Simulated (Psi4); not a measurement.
# UOMP3/LANL2DZ (density fitting, core potential, density fitting for correlation, Cartesian functions) run of InH2 (SMILES [InH2])

Aim: the energy change on altering one bond length of InH2 at UOMP3/LANL2DZ (density fitting, core potential, density fitting for correlation, Cartesian functions), from 2 runs. 

Program for the calculation: Psi4 1.11.

1 further run of the same task is left out (set aside as unsound or not needed).

## (1) The system as given

The species is InH2 (3 atoms), meant as a doublet with charge 0. SMILES: `[InH2]`. The shape is that of a PBE0-D4/def2-TZVP optimisation.

Bond lengths: In1–H2 1.758 Å, In1–H3 1.758 Å. Angles: H2–In1–H3 120.6°.

## (2) Energy and gradient at UOMP3/LANL2DZ (density fitting, core potential, density fitting for correlation, Cartesian functions)

Input file job.in:

```
memory 1600 mb

molecule molecule1 {
  0 2
  In     0.384600    -0.425400     0.149800
  H      0.691300     1.265400     0.521600
  H     -1.086900    -0.904800    -0.684700
}

set globals {
  basis           LANL2DZ
  reference       uhf
  scf_type        df
  num_frozen_docc 0
  mp_type         df
}

gradient('omp3')
```

The run is started by

```
$ psi4 job.in job.out -n 1
```

job.out:

```text
[...]
    !!!  WARNING: ECP capability is in beta. Please check occupations closely.  !!!
[...]
  Running in cs symmetry.
[...]
  Nuclear repulsion =    1.979119351769401
[...]
  Multiplicity = 2
[...]
  Nalpha       = 3
  Nbeta        = 2
[...]
    Number of basis functions: 12
[...]
   @DF-UHF iter   1:    -2.87634584985210   -3.84421e-01   7.78748e-03 DIIS/ADIIS
[...]
   @DF-UHF iter  15:    -2.89129375462727   -2.66454e-15   5.40190e-11 DIIS
[...]
   @S^2 Observed:                7.541567267E-01
[...]
    Orbital Energies [Eh]
    ---------------------
    Alpha Occupied:
       1Ap    -0.544640     2Ap    -0.419459     3Ap    -0.281136
    Alpha Virtual:
       1App    0.010138     4Ap     0.138973     5Ap     0.148272
       2App    0.275338     6Ap     0.290615     7Ap     0.316014
       8Ap     1.233554     9Ap     1.274270    10Ap    11.388438
    Beta Occupied:
       1Ap    -0.499420     2Ap    -0.381206
[...]
  @DF-UHF Final Energy:    -2.89129375462727
   => Energetics <=
    Nuclear Repulsion Energy =              1.9791193517694010
    One-Electron Energy =                  -7.6149653394007997
    Two-Electron Energy =                   2.7445522330041259
    Total Energy =                         -2.8912937546272728
  UHF NO Occupations:
  HONO-2 :    1 Ap 1.9992904
  HONO-1 :    2 Ap 1.9986300
[...]
 Multipole Moments:
 ------------------------------------------------------------------------------------
     Multipole            Electronic (a.u.)      Nuclear  (a.u.)        Total (a.u.)
 ------------------------------------------------------------------------------------
 L = 1.  Multiply by 2.5417464519 to convert [e a0] to [Debye]
 Dipole X            :          2.5256022           -2.2535250            0.2720772
 Dipole Y            :         -2.4697375            2.2037763           -0.2659613
 Dipole Z            :          0.0000000            0.0000000            0.0000000
 Magnitude           :                                                    0.3804752
[...]
	Warning: cc_lambda option is changed to TRUE
	For this residual convergence, default PCG convergence is:     1.00e-07
[...]
	DF-SCS-MP2 Total Energy (a.u.)     :    -2.92404186041304
	DF-SOS-MP2 Total Energy (a.u.)     :    -2.92647312780121
[...]
	DF-MP2 Total Energy (a.u.)         :    -2.91917932563671
[...]
	DF-MP3 Total Energy (a.u.)         :    -2.92794195321197
[...]
	DF-MP3 Total Energy (a.u.)         :    -2.92882427286983
[...]
	DF-OMP3 Total Energy (a.u.)        :    -2.92882427286776
[...]
```

Run time: 6.9 s. Hardware: 1 thread of AMD EPYC 9R45 (Zen 5), shared host; peak memory 0.62 GiB.

## (3) The distorted shape, same level

Input file job.dat:

```
memory 1.6 GB

molecule m {
  0 2
  In
  H 1 r2
  H 1 r3 2 a3

  r2 = 1.758154
  r3 = 2.1099
  a3 = 120.56852
}

set {
  basis LANL2DZ
  reference uhf
  scf_type df
  num_frozen_docc 0
  mp_type df
}

energy_value, wavefunction = gradient("omp3", return_wfn=True)
print_variables()
```

The run is started by

```
$ psi4 -i job.dat -o job.out -n 1
```

job.out:

```text
[...]
    !!!  WARNING: ECP capability is in beta. Please check occupations closely.  !!!
[...]
  Running in cs symmetry.
[...]
  Nuclear repulsion =    1.812684218276960
[...]
  Multiplicity = 2
[...]
  Nalpha       = 3
  Nbeta        = 2
[...]
    Number of basis functions: 12
[...]
   @DF-UHF iter   1:    -2.85496403243747   -3.89842e-01   8.73853e-03 ADIIS/DIIS
[...]
   @DF-UHF iter  16:    -2.87497868141863   -1.33227e-15   9.07483e-11 DIIS
[...]
   @S^2 Observed:                7.863011766E-01
[...]
    Orbital Energies [Eh]
    ---------------------
    Alpha Occupied:
       1Ap    -0.529397     2Ap    -0.413641     3Ap    -0.290866
    Alpha Virtual:
       1App    0.009061     4Ap     0.110072     5Ap     0.141922
       6Ap     0.270757     2App    0.273778     7Ap     0.305257
       8Ap     1.212434     9Ap     1.252318    10Ap    11.478952
    Beta Occupied:
       1Ap    -0.484145     2Ap    -0.340972
[...]
  @DF-UHF Final Energy:    -2.87497868141863
   => Energetics <=
    Nuclear Repulsion Energy =              1.8126842182769596
    One-Electron Energy =                  -7.3163047190932096
    Two-Electron Energy =                   2.6286418193976253
    Total Energy =                         -2.8749786814186251
  UHF NO Occupations:
  HONO-2 :    1 Ap 1.9983926
  HONO-1 :    2 Ap 1.9833164
[...]
 Multipole Moments:
 ------------------------------------------------------------------------------------
     Multipole            Electronic (a.u.)      Nuclear  (a.u.)        Total (a.u.)
 ------------------------------------------------------------------------------------
 L = 1.  Multiply by 2.5417464519 to convert [e a0] to [Debye]
 Dipole X            :          3.8247843           -3.2850482            0.5397361
 Dipole Y            :          1.2366984           -1.2388992           -0.0022007
 Dipole Z            :          0.0000000            0.0000000            0.0000000
 Magnitude           :                                                    0.5397406
[...]
	Warning: cc_lambda option is changed to TRUE
	For this residual convergence, default PCG convergence is:     1.00e-07
[...]
	DF-SCS-MP2 Total Energy (a.u.)     :    -2.90922988528582
	DF-SOS-MP2 Total Energy (a.u.)     :    -2.91179046499896
[...]
	DF-MP2 Total Energy (a.u.)         :    -2.90410872585955
[...]
	DF-MP3 Total Energy (a.u.)         :    -2.91410281496425
[...]
	DF-MP3 Total Energy (a.u.)         :    -2.91609158465332
[...]
	DF-OMP3 Total Energy (a.u.)        :    -2.91609158474679
[...]
```

Run time: 8.1 s. Hardware: 1 thread of AMD EPYC 9R45 (Zen 5), shared host; peak memory 0.62 GiB.

## (4) Summary of results

Level: UOMP3/LANL2DZ (density fitting, core potential, density fitting for correlation, Cartesian functions).

| quantity | value |
| --- | --- |
| first shape: total energy | -2.92882 Eh |
| first shape: HOMO energy (Hartree–Fock orbitals) (highest over α and β) | -7.65 eV |
| first shape: LUMO energy (Hartree–Fock orbitals) (lowest over α and β) | 0.28 eV |
| first shape: correlation energy | -37.5 mEh |
| first shape: ⟨S²⟩ of the reference determinant | 0.754 |
| first shape: largest force on an atom | 0.258 eV/Å |
| distorted shape: total energy | -2.91609 Eh |
| distorted shape: HOMO energy (Hartree–Fock orbitals) (highest over α and β) | -7.91 eV |
| distorted shape: LUMO energy (Hartree–Fock orbitals) (lowest over α and β) | 0.25 eV |
| distorted shape: correlation energy | -41.1 mEh |
| distorted shape: ⟨S²⟩ of the reference determinant | 0.786 |
| distorted shape: largest force on an atom | 1.799 eV/Å |
| energy change with the In1–H3 bond stretched from 1.758 to 2.110 Å | 0.346 eV |

In words: With the In1–H3 bond stretched from 1.758 to 2.110 Å the energy rises by 0.35 eV (33.4 kJ/mol). The first shape isn't relaxed at this level, so the change isn't measured from a minimum. The largest force (first shape) is 0.26 eV/Å: the shape isn't a stationary point for this species at this level.
